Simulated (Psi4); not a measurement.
**GaHF (SMILES [F][GaH]) at U-wB97X/def2-TZVPP**

Aim: the vertical doublet–quartet gap of GaHF at U-wB97X/def2-TZVPP, from 2 runs. 

The results are computed with Psi4 1.11.

2 further runs of the same task are left out: 2 set aside as unsound or not needed.

### 1 The system as given

GaHF has 3 atoms, charge 0, and is taken as a doublet. SMILES: `[F][GaH]`. Geometry: relaxed at PBE0-D4/def2-TZVP.

Bond lengths: F1–Ga2 1.767 Å, Ga2–H3 1.610 Å. Angles: F1–Ga2–H3 114.1°.

### 2 The energy at U-wB97X/def2-TZVPP

Contents of calc.py:

```python
import psi4

psi4.set_memory('1600 MB')
psi4.set_num_threads(1)
psi4.set_output_file('psi4.out', False)

molecule = psi4.geometry("""
0 2
F
Ga 1 1.767263
H 2 1.609656 1 114.09323
symmetry c1
""")

psi4.set_options({
    'basis': 'def2-TZVPP',
    'reference': 'uks',
    'puream': True,
    'e_convergence': 1e-09,
    'd_convergence': 1e-08,
    'scf_type': 'pk',
    'dft_radial_points': 99,
    'dft_spherical_points': 590,
    'maxiter': 200,
})

result, w = psi4.energy("wb97x", molecule=molecule, return_wfn=True)
psi4.oeprop(w, "DIPOLE", "MULLIKEN_CHARGES", "WIBERG_LOWDIN_INDICES")
print(f'wb97x energy: {result:.10f} Eh')
```

Started as:

```sh
$ python calc.py
```

psi4.out, cut to the lines that bear on the results:

```text
[...]
  Running in c1 symmetry.
[...]
  Nuclear repulsion =   95.413144264893646
[...]
  Multiplicity = 2
[...]
  Nalpha       = 21
  Nbeta        = 20
[...]
    Number of basis functions: 93
[...]
   @UKS iter   1: -2023.56145918480138   -2.10758e+00   3.43201e-02 ADIIS/DIIS
[...]
   @UKS iter  14: -2025.35624011476511   -2.72848e-11   8.84931e-09 DIIS
[...]
   @S^2 Observed:                7.551178431E-01
[...]
    Orbital Energies [Eh]
    ---------------------
    Alpha Occupied:
       1A   -372.398336     2A    -45.964725     3A    -40.719281
       4A    -40.716849     5A    -40.715379     6A    -24.686837
       7A     -5.619643     8A     -3.910976     9A     -3.903758
      10A     -3.900647    11A     -1.249701    12A     -0.968706
      13A     -0.966686    14A     -0.964769    15A     -0.961508
      16A     -0.957052    17A     -0.587016    18A     -0.506951
      19A     -0.495410    20A     -0.477496    21A     -0.314144
    Alpha Virtual:
      22A      0.008110    23A      0.088662    24A      0.140783
      25A      0.232855    26A      0.246733    27A      0.269902
[...]
  @UKS Final Energy: -2025.35624011476511
   => Energetics <=
    Nuclear Repulsion Energy =             95.4131442648936456
    One-Electron Energy =               -3014.3158270453914156
    Two-Electron Energy =                 960.6124422079035412
    DFT Exchange-Correlation Energy =     -67.0659995421708288
    Empirical Dispersion Energy =           0.0000000000000000
    VV10 Nonlocal Energy =                  0.0000000000000000
    Total Energy =                      -2025.3562401147651144
[...]
 Multipole Moments:
 ------------------------------------------------------------------------------------
     Multipole            Electronic (a.u.)      Nuclear  (a.u.)        Total (a.u.)
 ------------------------------------------------------------------------------------
 L = 1.  Multiply by 2.5417464519 to convert [e a0] to [Debye]
 Dipole X            :         -1.5453265            1.4866090           -0.0587174
 Dipole Y            :         -1.0064842            0.1407905           -0.8656937
 Dipole Z            :          0.0000000            0.0000000            0.0000000
 Magnitude           :                                                    0.8676828
[...]
  Mulliken Charges: (a.u.)
   Center  Symbol    Alpha    Beta     Spin     Total
       1     F     4.71933  4.66146  0.05787 -0.38079
       2    GA    15.62560 14.94760  0.67800  0.42680
       3     H     0.65507  0.39094  0.26413 -0.04601
   Total alpha = 21.00000, Total beta = 20.00000, Total charge =  0.00000
  Wiberg Bond Indices using Orthogonal Lowdin Orbitals:
  Total Bond Index:
  Irrep: 1 Size: 3 x 3
[...]
```

Standard output:

```text
wb97x energy: -2025.3562401148 Eh
```

Wall time 32 s (1 thread of AMD EPYC 7R43 (Zen 3), shared host); peak memory 0.82 GiB.

### 3 The quartet: energy and forces at U-wB97X/def2-TZVPP

Contents of input.json:

```json
{
  "schema_name": "qcschema_input",
  "schema_version": 1,
  "molecule": {
    "schema_name": "qcschema_molecule",
    "schema_version": 2,
    "symbols": ["F", "Ga", "H"],
    "geometry": [-2.36593711, 0.85302237, -1.21849541, 0.55255592, 0.88779333, 0.40459036, 1.7925942, -1.86308099, 0.78877168],
    "molecular_charge": 0,
    "molecular_multiplicity": 4,
    "fix_symmetry": "c1"
  },
  "driver": "gradient",
  "model": {
    "method": "wb97x",
    "basis": "def2-TZVPP"
  },
  "keywords": {
    "reference": "uks",
    "puream": true,
    "e_convergence": 1e-09,
    "d_convergence": 1e-08,
    "scf_type": "pk",
    "dft_radial_points": 99,
    "dft_spherical_points": 590,
    "maxiter": 200,
    "scf_properties": ["MAYER_INDICES", "MULLIKEN_CHARGES", "LOWDIN_CHARGES"]
  }
}
```

Started as:

```sh
$ psi4 --qcschema input.json -n 1 --memory 1600MB
```

stdout, cut to the lines that bear on the results:

```text
[...]
  Running in c1 symmetry.
[...]
  Nuclear repulsion =   95.413137190110845
[...]
  Multiplicity = 4
[...]
  Nalpha       = 22
  Nbeta        = 19
[...]
    Number of basis functions: 93
[...]
   @UKS iter   1: -2022.98040899038006   -1.52653e+00   3.58763e-02 ADIIS/DIIS
[...]
   @UKS iter  20: -2025.11819163285236   -7.50333e-12   7.09717e-09 DIIS
[...]
   @S^2 Observed:                3.759457577E+00
[...]
  @UKS Final Energy: -2025.11819163285236
   => Energetics <=
    Nuclear Repulsion Energy =             95.4131371901108452
    One-Electron Energy =               -3013.1274252287244053
    Two-Electron Energy =                 959.6094528644515549
    DFT Exchange-Correlation Energy =     -67.0133564586901258
    Empirical Dispersion Energy =           0.0000000000000000
    VV10 Nonlocal Energy =                  0.0000000000000000
    Total Energy =                      -2025.1181916328521311
[...]
 Multipole Moments:
 ------------------------------------------------------------------------------------
     Multipole            Electronic (a.u.)      Nuclear  (a.u.)        Total (a.u.)
 ------------------------------------------------------------------------------------
 L = 1.  Multiply by 2.5417464519 to convert [e a0] to [Debye]
 Dipole X            :          0.8410737           -0.1252330            0.7158407
 Dipole Y            :          0.9546541           -1.4880002           -0.5333461
 Dipole Z            :         -0.0000000            0.0000000           -0.0000000
 Magnitude           :                                                    0.8926847
[...]
  -Total Gradient:
     Atom            X                  Y                   Z
    ------   -----------------  -----------------  -----------------
       1        0.014822749010     0.012994623515    -0.000000000000
       2       -0.005960229163    -0.065991930586     0.000000000001
       3       -0.008878856525     0.053059788321    -0.000000000000
[...]
```

The result, in JSON:

```text
{
 "driver": "gradient",
 "model": {
  "method": "wb97x",
  "basis": "def2-TZVPP"
 },
 "success": true,
 "return_result": [0.014822749010312636, 0.01299462351482268, -5.368128718012697e-14, -0.0059602291630580645, -0.0659919305862334, 1.1725403460138588e-12, -0.008878856525364558, 0.05305978832086823, -3.831871449554522e-16],
 "properties": {
  "calcinfo_nbasis": 93,
  "calcinfo_nmo": 93,
  "calcinfo_nalpha": 22,
  "calcinfo_nbeta": 19,
  "calcinfo_natom": 3,
  "nuclear_repulsion_energy": 95.41313719011085,
  "return_energy": -2025.1181916328524,
  "return_gradient": [0.014822749010312636, 0.01299462351482268, -5.368128718012697e-14, -0.0059602291630580645, -0.0659919305862334, 1.1725403460138588e-12, -0.008878856525364558, 0.05305978832086823, -3.831871449554522e-16],
  "scf_one_electron_energy": -3013.1274252287244,
  "scf_two_electron_energy": 959.6094528644516,
  "scf_xc_energy": -67.01335645869013,
  "scf_dipole_moment": [0.7158406597808935, -0.5333461141459083, -1.6867759612090645e-14],
  "scf_total_energy": -2025.1181916328524,
  "scf_total_gradient": [0.014822749010312636, 0.01299462351482268, -5.368128718012697e-14, -0.0059602291630580645, -0.0659919305862334, 1.1725403460138588e-12, -0.008878856525364558, 0.05305978832086823, -3.831871449554522e-16],
  "scf_iterations": 20
 }
}
```

Wall time 50 s (1 thread of AMD EPYC 7R43 (Zen 3), shared host); peak memory 0.81 GiB.

### 4 Summary of results

At U-wB97X/def2-TZVPP:

| quantity | value |
| --- | --- |
| doublet: total energy | -2025.35624 Eh |
| doublet: dipole moment | 2.21 D |
| doublet: HOMO energy (highest over α and β) | -8.55 eV |
| doublet: LUMO energy (lowest over α and β) | -1.84 eV |
| doublet: ⟨S²⟩ | 0.755 |
| quartet: total energy | -2025.11819 Eh |
| quartet: dipole moment | 2.27 D |
| quartet: HOMO energy (highest over α and β) | -6.17 eV |
| quartet: ⟨S²⟩ | 3.759 |
| quartet: largest force on an atom | 3.407 eV/Å |
| vertical energy of the quartet above the doublet | 6.478 eV |

What this shows: At this shape the quartet lies 6.48 eV (625 kJ/mol) above the doublet. Mulliken charges (quartet) run from -0.25 on F1 to +0.20 on H3.
